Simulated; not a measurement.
# H4NO3Si radical: two torsions

Aim: map the energy of H4NO3Si, SMILES N[Si]([O])(O)O, spin multiplicity 2 over two coordinates, and find its wells, ridges and stiffness.

The runs use an electronic-structure code; UHF/def2-SVP.

## Step 1: Starting geometry

SMILES `N[Si]([O])(O)O`, 9 atoms, charge 0, spin multiplicity 2.

Atoms are counted from 1 here; the program's logs count them from 0.

Bond lengths: N1–Si2 1.770 Å, N1–H6 1.027 Å, N1–H7 1.026 Å, Si2–O3 1.628 Å, Si2–O4 1.672 Å, Si2–O5 1.663 Å, O4–H8 0.973 Å, O5–H9 0.973 Å. Angles: Si2–N1–H6 117.7°, Si2–N1–H7 119.2°, H6–N1–H7 110.5°, N1–Si2–O3 96.3°, N1–Si2–O4 112.6°, N1–Si2–O5 105.2°, O3–Si2–O4 116.0°, O3–Si2–O5 119.4°, O4–Si2–O5 106.5°, Si2–O4–H8 113.1°, Si2–O5–H9 113.1°.

As a file:

| atom | x (Å) | y (Å) | z (Å) |
| --- | --- | --- | --- |
| N1 | -0.3741 | 0.8028 | -1.1291 |
| Si2 | 0.2480 | -0.0766 | 0.2758 |
| O3 | 1.8214 | 0.2402 | 0.0012 |
| O4 | -0.1879 | -1.6910 | 0.2671 |
| O5 | -0.5071 | 0.6106 | 1.5884 |
| H6 | -0.4990 | 1.8182 | -1.0392 |
| H7 | -0.0260 | 0.5643 | -2.0642 |
| H8 | 0.4947 | -2.2684 | -0.1179 |
| H9 | -0.8817 | -0.0463 | 2.2008 |

This geometry comes from a loose relaxation at PBE in a small basis, which is not shown.

## Step 2: Geometry optimisation

The input, input.yaml:

```yaml
crystal:
  periodic: [false, false, false]
  atoms:
    - { symbol: "N", position_ang: [-0.374076, 0.802771, -1.129081] }
    - { symbol: Si, position_ang: [0.248024, -0.076614, 0.275797] }
    - { symbol: O, position_ang: [1.821413, 0.240214, 0.001205] }
    - { symbol: O, position_ang: [-0.187939, -1.69099, 0.267128] }
    - { symbol: O, position_ang: [-0.507068, 0.610568, 1.588405] }
    - { symbol: H, position_ang: [-0.498957, 1.818234, -1.039174] }
    - { symbol: H, position_ang: [-0.02598, 0.56426, -2.06419] }
    - { symbol: H, position_ang: [0.494676, -2.268434, -0.117873] }
    - { symbol: H, position_ang: [-0.881694, -0.046309, 2.200782] }
magnetization:
  spin_polarized: true
  initial_magnetization: 1
basis:
  gaussian: { orbitals: def2-SVP }
hamiltonian:
  xc: hf
output:
  forces: true
relax:
  f_tol: 0.003
  max_steps: 120
```

The run is started by

```bash
$ dft run input.yaml --threads 1 --pin off --max-ram 2560MiB --backend cpu --events-out ev --progress --plain --runs-dir out
```

The log of the run:

```text
Warning: RAYON_NUM_THREADS=1 ignored (pool sized by the plan → 1); use --threads N
The last accepted step is kept in <dir> (removed where the run ends without a failure and the disk answers)
Engine: dft, aarch64-unknown-linux-gnu
Functional definition: HF
  exchange = exact_x
  correlation = 0
963 factors; integrals over basis functions are off by at most 3.9e-4 eV
mean field evaluation 1: about -15505.5307 eV, gradient 3.9e1 eV
mean field evaluation 2: about -15505.5313 eV, gradient 3.9e1 eV
mean field evaluation 4: about -15511.8643 eV, gradient 4.6e0 eV
mean field evaluation 8: about -15512.6254 eV, gradient 2.7e0 eV
mean field evaluation 16: about -15513.1045 eV, gradient 8.3e-3 eV
mean field evaluation 32: about -15512.5730 eV, gradient 1.5e-1 eV
mean field evaluation 64: about -15512.6190 eV, gradient 4.2e0 eV
mean field -15513.10450774 eV, -570.0960754995 hartree, gradient 2.2e-5 eV, S^2 0.758938; 2 other end points of the search recorded, 0 dependent functions left out
the calculation of the forces begins
reference -15513.10450774 eV, -570.0960754995 hartree; 25, 24 occupied and 69, 70 virtual orbitals, 963 factors
relax step   1: F+E_penalty+E_count = -15513.10450774 eV  Δ(F+E_penalty+E_count) = +0.000e0 eV  max|allowed force component| = 3.749e0 eV/Å  Δτ_max = 0.0000 Å  (156 SCF iters, accepted)
these checks for a lower state are left out or cut short: starts, cluster_reference, orbital_swaps, neighbouring_geometries, increment
963 factors; integrals over basis functions are off by at most 4.5e-4 eV
mean field evaluation 96: about -15513.4389 eV, gradient 8.7e-7 eV
mean field -15513.43889190 eV, -570.1083638909 hartree, gradient 8.7e-7 eV, S^2 0.756599; 0 other end points of the search recorded, 0 dependent functions left out
the calculation of the forces begins
reference -15513.43889190 eV, -570.1083638909 hartree; 25, 24 occupied and 69, 70 virtual orbitals, 963 factors
relax step   2: F+E_penalty+E_count = -15513.43889190 eV  Δ(F+E_penalty+E_count) = -3.344e-1 eV  max|allowed force component| = 2.123e0 eV/Å  Δτ_max = 0.0947 Å  (79 SCF iters, accepted)
these checks for a lower state are left out or cut short: starts, cluster_reference, orbital_swaps, neighbouring_geometries, increment
963 factors; integrals over basis functions are off by at most 5.1e-4 eV
mean field -15513.56302273 eV, -570.1129256146 hartree, gradient 6.3e-6 eV, S^2 0.755416; 0 other end points of the search recorded, 0 dependent functions left out
the calculation of the forces begins
reference -15513.56302273 eV, -570.1129256146 hartree; 25, 24 occupied and 69, 70 virtual orbitals, 963 factors
relax step   3: F+E_penalty+E_count = -15513.56302273 eV  Δ(F+E_penalty+E_count) = -1.241e-1 eV  max|allowed force component| = 4.149e-1 eV/Å  Δτ_max = 0.1394 Å  (57 SCF iters, accepted)
these checks for a lower state are left out or cut short: starts, cluster_reference, orbital_swaps, neighbouring_geometries, increment
963 factors; integrals over basis functions are off by at most 5.1e-4 eV
mean field -15513.59081583 eV, -570.1139469922 hartree, gradient 1.0e-5 eV, S^2 0.755284; 0 other end points of the search recorded, 0 dependent functions left out
the calculation of the forces begins
reference -15513.59081583 eV, -570.1139469922 hartree; 25, 24 occupied and 69, 70 virtual orbitals, 963 factors
relax step   4: F+E_penalty+E_count = -15513.59081583 eV  Δ(F+E_penalty+E_count) = -2.779e-2 eV  max|allowed force component| = 2.132e-1 eV/Å  Δτ_max = 0.1366 Å  (55 SCF iters, accepted)
these checks for a lower state are left out or cut short: starts, cluster_reference, orbital_swaps, neighbouring_geometries, increment
963 factors; integrals over basis functions are off by at most 5.2e-4 eV
mean field evaluation 128: about -15513.5866 eV, gradient 8.6e-7 eV
mean field -15513.58664564 eV, -570.1137937406 hartree, gradient 8.6e-7 eV, S^2 0.755370; 0 other end points of the search recorded, 0 dependent functions left out
the calculation of the forces begins
reference -15513.58664564 eV, -570.1137937406 hartree; 25, 24 occupied and 69, 70 virtual orbitals, 963 factors
relax step   5: F+E_penalty+E_count = -15513.58664564 eV  Δ(F+E_penalty+E_count) = +4.170e-3 eV  max|allowed force component| = 5.089e-1 eV/Å  Δτ_max = 0.1547 Å  (83 SCF iters, rejected (line search))
these checks for a lower state are left out or cut short: starts, cluster_reference, orbital_swaps, neighbouring_geometries, increment
963 factors; integrals over basis functions are off by at most 5.2e-4 eV
mean field -15513.60375026 eV, -570.1144223238 hartree, gradient 2.7e-6 eV, S^2 0.755261; 0 other end points of the search recorded, 0 dependent functions left out
the calculation of the forces begins
reference -15513.60375026 eV, -570.1144223238 hartree; 25, 24 occupied and 69, 70 virtual orbitals, 963 factors
relax step   6: F+E_penalty+E_count = -15513.60375026 eV  Δ(F+E_penalty+E_count) = -1.293e-2 eV  max|allowed force component| = 9.018e-2 eV/Å  Δτ_max = 0.0774 Å  (65 SCF iters, accepted)
these checks for a lower state are left out or cut short: starts, cluster_reference, orbital_swaps, neighbouring_geometries, increment
963 factors; integrals over basis functions are off by at most 5.2e-4 eV
mean field -15513.61463900 eV, -570.1148224777 hartree, gradient 1.4e-5 eV, S^2 0.755262; 0 other end points of the search recorded, 0 dependent functions left out
the calculation of the forces begins
reference -15513.61463900 eV, -570.1148224777 hartree; 25, 24 occupied and 69, 70 virtual orbitals, 963 factors
relax step   7: F+E_penalty+E_count = -15513.61463900 eV  Δ(F+E_penalty+E_count) = -1.089e-2 eV  max|allowed force component| = 4.811e-1 eV/Å  Δτ_max = 0.0978 Å  (53 SCF iters, accepted)
these checks for a lower state are left out or cut short: starts, cluster_reference, orbital_swaps, neighbouring_geometries, increment
963 factors; integrals over basis functions are off by at most 5.2e-4 eV
mean field evaluation 160: about -15513.6332 eV, gradient 8.5e-6 eV
mean field -15513.63323860 eV, -570.1155060003 hartree, gradient 8.5e-6 eV, S^2 0.755192; 0 other end points of the search recorded, 0 dependent functions left out
the calculation of the forces begins
reference -15513.63323860 eV, -570.1155060003 hartree; 25, 24 occupied and 69, 70 virtual orbitals, 963 factors
relax step   8: F+E_penalty+E_count = -15513.63323860 eV  Δ(F+E_penalty+E_count) = -1.860e-2 eV  max|allowed force component| = 1.026e-1 eV/Å  Δτ_max = 0.1500 Å  (53 SCF iters, accepted)
these checks for a lower state are left out or cut short: starts, cluster_reference, orbital_swaps, neighbouring_geometries, increment
963 factors; integrals over basis functions are off by at most 5.2e-4 eV
mean field -15513.63312423 eV, -570.1155017971 hartree, gradient 8.5e-6 eV, S^2 0.755114; 0 other end points of the search recorded, 0 dependent functions left out
the calculation of the forces begins
reference -15513.63312423 eV, -570.1155017971 hartree; 25, 24 occupied and 69, 70 virtual orbitals, 963 factors
relax step   9: F+E_penalty+E_count = -15513.63312423 eV  Δ(F+E_penalty+E_count) = +1.144e-4 eV  max|allowed force component| = 1.994e-1 eV/Å  Δτ_max = 0.1643 Å  (49 SCF iters, rejected (line search))
these checks for a lower state are left out or cut short: starts, cluster_reference, orbital_swaps, neighbouring_geometries, increment
963 factors; integrals over basis functions are off by at most 5.2e-4 eV
mean field -15513.63894376 eV, -570.1157156608 hartree, gradient 1.0e-5 eV, S^2 0.755174; 0 other end points of the search recorded, 0 dependent functions left out
the calculation of the forces begins
reference -15513.63894376 eV, -570.1157156608 hartree; 25, 24 occupied and 69, 70 virtual orbitals, 963 factors
relax step  10: F+E_penalty+E_count = -15513.63894376 eV  Δ(F+E_penalty+E_count) = -5.705e-3 eV  max|allowed force component| = 9.935e-2 eV/Å  Δτ_max = 0.0822 Å  (49 SCF iters, accepted)
these checks for a lower state are left out or cut short: starts, cluster_reference, orbital_swaps, neighbouring_geometries, increment
963 factors; integrals over basis functions are off by at most 5.2e-4 eV
mean field -15513.64105133 eV, -570.1157931127 hartree, gradient 1.1e-6 eV, S^2 0.755154; 0 other end points of the search recorded, 0 dependent functions left out
the calculation of the forces begins
reference -15513.64105133 eV, -570.1157931127 hartree; 25, 24 occupied and 69, 70 virtual orbitals, 963 factors
relax step  11: F+E_penalty+E_count = -15513.64105133 eV  Δ(F+E_penalty+E_count) = -2.108e-3 eV  max|allowed force component| = 8.844e-2 eV/Å  Δτ_max = 0.0922 Å  (76 SCF iters, accepted)
these checks for a lower state are left out or cut short: starts, cluster_reference, orbital_swaps, neighbouring_geometries, increment
963 factors; integrals over basis functions are off by at most 5.2e-4 eV
mean field evaluation 192: about -15513.6415 eV, gradient 1.5e-2 eV
mean field -15513.64151979 eV, -570.1158103284 hartree, gradient 1.0e-5 eV, S^2 0.755119; 0 other end points of the search recorded, 0 dependent functions left out
the calculation of the forces begins
reference -15513.64151979 eV, -570.1158103284 hartree; 25, 24 occupied and 69, 70 virtual orbitals, 963 factors
relax step  12: F+E_penalty+E_count = -15513.64151979 eV  Δ(F+E_penalty+E_count) = -4.685e-4 eV  max|allowed force component| = 5.358e-2 eV/Å  Δτ_max = 0.0318 Å  (45 SCF iters, accepted)
these checks for a lower state are left out or cut short: starts, cluster_reference, orbital_swaps, neighbouring_geometries, increment
963 factors; integrals over basis functions are off by at most 5.2e-4 eV
mean field -15513.64202456 eV, -570.1158288783 hartree, gradient 8.8e-6 eV, S^2 0.755132; 0 other end points of the search recorded, 0 dependent functions left out
the calculation of the forces begins
reference -15513.64202456 eV, -570.1158288783 hartree; 25, 24 occupied and 69, 70 virtual orbitals, 963 factors
relax step  13: F+E_penalty+E_count = -15513.64202456 eV  Δ(F+E_penalty+E_count) = -5.048e-4 eV  max|allowed force component| = 2.044e-2 eV/Å  Δτ_max = 0.0126 Å  (47 SCF iters, accepted)
these checks for a lower state are left out or cut short: starts, cluster_reference, orbital_swaps, neighbouring_geometries, increment
963 factors; integrals over basis functions are off by at most 5.2e-4 eV
mean field -15513.64208022 eV, -570.1158309237 hartree, gradient 9.6e-6 eV, S^2 0.755127; 0 other end points of the search recorded, 0 dependent functions left out
the calculation of the forces begins
reference -15513.64208022 eV, -570.1158309237 hartree; 25, 24 occupied and 69, 70 virtual orbitals, 963 factors
relax step  14: F+E_penalty+E_count = -15513.64208022 eV  Δ(F+E_penalty+E_count) = -5.566e-5 eV  max|allowed force component| = 4.459e-3 eV/Å  Δτ_max = 0.0073 Å  (45 SCF iters, accepted)
these checks for a lower state are left out or cut short: starts, cluster_reference, orbital_swaps, neighbouring_geometries, increment
963 factors; integrals over basis functions are off by at most 5.2e-4 eV
mean field -15513.64208184 eV, -570.1158309832 hartree, gradient 7.7e-6 eV, S^2 0.755127; 0 other end points of the search recorded, 0 dependent functions left out
the calculation of the forces begins
reference -15513.64208184 eV, -570.1158309832 hartree; 25, 24 occupied and 69, 70 virtual orbitals, 963 factors
relax step  15: F+E_penalty+E_count = -15513.64208184 eV  Δ(F+E_penalty+E_count) = -1.618e-6 eV  max|allowed force component| = 8.365e-4 eV/Å  Δτ_max = 0.0012 Å  (45 SCF iters, accepted)
963 factors; integrals over basis functions are off by at most 5.2e-4 eV
mean field evaluation 224: about -15513.6421 eV, gradient 7.7e-6 eV
mean field evaluation 256: about -15512.4806 eV, gradient 1.7e1 eV
mean field evaluation 288: about -15513.3245 eV, gradient 3.4e0 eV
mean field -15513.64208184 eV, -570.1158309832 hartree, gradient 7.7e-6 eV, S^2 0.755127; 2 other end points of the search recorded, 0 dependent functions left out
the calculation of the forces begins
reference -15513.64208184 eV, -570.1158309832 hartree; 25, 24 occupied and 69, 70 virtual orbitals, 963 factors
Total energy: -15513.64208184 eV, -570.1158309832 hartree
Atom 0 at    -0.256891     0.824032    -1.145691 Å, force    -0.000071    -0.000282     0.000054 eV/Å
Atom 1 at     0.228089    -0.038542     0.221424 Å, force    -0.000088    -0.000837    -0.000167 eV/Å
Atom 2 at     1.909717     0.010571     0.200473 Å, force     0.000670    -0.000007     0.000047 eV/Å
Atom 3 at    -0.103784    -1.639420     0.338046 Å, force    -0.000079     0.000571    -0.000014 eV/Å
Atom 4 at    -0.489199     0.646545     1.512718 Å, force    -0.000256     0.000605     0.000138 eV/Å
Atom 5 at    -1.077028     1.395714    -1.155491 Å, force    -0.000472     0.000261    -0.000000 eV/Å
Atom 6 at     0.287755     0.898286    -1.980130 Å, force     0.000307     0.000048    -0.000336 eV/Å
Atom 7 at     0.253709    -2.256197    -0.280024 Å, force     0.000097    -0.000196    -0.000270 eV/Å
Atom 8 at    -0.663968     0.112711     2.271675 Å, force    -0.000109    -0.000163     0.000548 eV/Å
Dipole moment:    -0.241550    -0.166924    -0.321950 e Å
```

Wall time 65 s (1 thread of Arm Neoverse V1, shared host); peak memory 0.23 GiB.

Along the way: (the energy doesn't fall at every step)

| step | energy from step 1 (eV) | largest force component (eV/Å) |
| --- | --- | --- |
| 1 | 0.0000 | 3.7490 |
| 2 | -0.3344 | 2.1232 |
| 3 | -0.4585 | 0.4149 |
| 4 | -0.4863 | 0.2132 |
| 5 | -0.4821 | 0.5089 |
| 6 | -0.4992 | 0.0902 |
| 7 | -0.5101 | 0.4811 |
| 8 | -0.5287 | 0.1026 |
| 9 | -0.5286 | 0.1994 |
| 10 | -0.5344 | 0.0994 |
| 11 | -0.5365 | 0.0884 |
| 12 | -0.5370 | 0.0536 |
| 13 | -0.5375 | 0.0204 |
| 14 | -0.5376 | 0.0045 |
| 15 | -0.5376 | 0.0008 |

Distances of close pairs at the start and the end, largest changes first:

| bond | before (Å) | after (Å) | change (Å) |
| --- | --- | --- | --- |
| N1–Si2 | 1.770 | 1.688 | -0.083 |
| Si2–O3 | 1.628 | 1.682 | +0.054 |
| Si2–O5 | 1.663 | 1.628 | -0.035 |
| Si2–O4 | 1.672 | 1.639 | -0.033 |
| O4–H8 | 0.973 | 0.944 | -0.030 |
| O5–H9 | 0.973 | 0.944 | -0.029 |
| N1–H6 | 1.027 | 1.000 | -0.027 |
| N1–H7 | 1.026 | 0.999 | -0.027 |

## Step 3: Plan of the scan

The axes are (1) dihedral H6–N1–Si2–O4: 12 values from −180 to 150 °, periodic; (2) dihedral N1–Si2–O4–H8: 12 values from −180 to 150 °, periodic.

Nothing else is relaxed (all other coordinates rigid). Energies count from the relaxed molecule at the same level. Points are written as (first, second).

Of the runs on the grid, 3 are shown in the steps below; the others differ only in the two coordinates.

## Step 4: The run at (150°, 30°)

The input, input.yaml:

```yaml
crystal:
  periodic: [false, false, false]
  atoms:
    - { symbol: "N", position_ang: [-0.256891, 0.824032, -1.145691] }
    - { symbol: Si, position_ang: [0.228089, -0.038542, 0.221424] }
    - { symbol: O, position_ang: [1.329973, 0.96175, 1.006276] }
    - { symbol: O, position_ang: [1.048502, -1.447187, 0.050564] }
    - { symbol: O, position_ang: [-1.113611, -0.419216, 1.061791] }
    - { symbol: H, position_ang: [-1.077028, 1.395714, -1.155491] }
    - { symbol: H, position_ang: [0.287755, 0.898286, -1.98013] }
    - { symbol: H, position_ang: [1.610869, -1.595084, -0.692467] }
    - { symbol: H, position_ang: [-1.105284, -1.191026, 1.605645] }
magnetization:
  spin_polarized: true
  initial_magnetization: 1
basis:
  gaussian: { orbitals: def2-SVP }
hamiltonian:
  xc: hf
output:
  forces: true
```

The run is started by

```bash
$ dft run input.yaml --threads 1 --pin off --max-ram 2560MiB --backend cpu --events-out ev --progress --plain --runs-dir out
```

The log of the run:

```text
Warning: RAYON_NUM_THREADS=1 ignored (pool sized by the plan → 1); use --threads N
[... 4 set-up lines as earlier in the session ...]
901 factors; integrals over basis functions are off by at most 1.2e-3 eV
mean field evaluation 1: about -15503.5985 eV, gradient 4.1e1 eV
mean field evaluation 2: about -15503.6000 eV, gradient 4.1e1 eV
mean field evaluation 4: about -15511.7325 eV, gradient 5.9e0 eV
mean field evaluation 8: about -15513.3851 eV, gradient 1.3e0 eV
mean field evaluation 16: about -15513.4610 eV, gradient 3.6e-3 eV
mean field evaluation 32: about -15513.3469 eV, gradient 2.8e-1 eV
mean field evaluation 64: about -15513.2867 eV, gradient 3.0e-1 eV
mean field evaluation 96: about -15513.3332 eV, gradient 1.5e0 eV
mean field -15513.46100504 eV, -570.1091765336 hartree, gradient 1.2e-5 eV, S^2 0.755407; 2 other end points of the search recorded, 0 dependent functions left out
the calculation of the forces begins
reference -15513.46100504 eV, -570.1091765336 hartree; 25, 24 occupied and 69, 70 virtual orbitals, 901 factors
Total energy: -15513.46100504 eV, -570.1091765336 hartree
Atom 0 at    -0.256891     0.824032    -1.145691 Å, force     0.074562    -0.201183    -0.285820 eV/Å
Atom 1 at     0.228089    -0.038542     0.221424 Å, force     0.132586    -0.129901     0.232386 eV/Å
Atom 2 at     1.329973     0.961750     1.006276 Å, force    -0.126664     0.004135     0.173451 eV/Å
Atom 3 at     1.048502    -1.447187     0.050564 Å, force    -0.145030     0.029524    -0.476030 eV/Å
Atom 4 at    -1.113611    -0.419216     1.061791 Å, force     0.022187     0.222758     0.250275 eV/Å
Atom 5 at    -1.077028     1.395714    -1.155491 Å, force    -0.074659    -0.098697    -0.047142 eV/Å
Atom 6 at     0.287755     0.898286    -1.980130 Å, force     0.012969     0.184761     0.025498 eV/Å
Atom 7 at     1.610869    -1.595084    -0.692467 Å, force     0.116179    -0.040804     0.109257 eV/Å
Atom 8 at    -1.105284    -1.191026     1.605645 Å, force    -0.012128     0.029408     0.018124 eV/Å
Dipole moment:    -0.033065    -0.191273    -0.542178 e Å
```

Run time: 7.1 s. Hardware: 1 thread of Arm Neoverse V1, shared host; peak memory 0.2 GiB.

Energy on the map's scale: 17.5 kJ/mol.

(Part 1 of 2 ends here.)
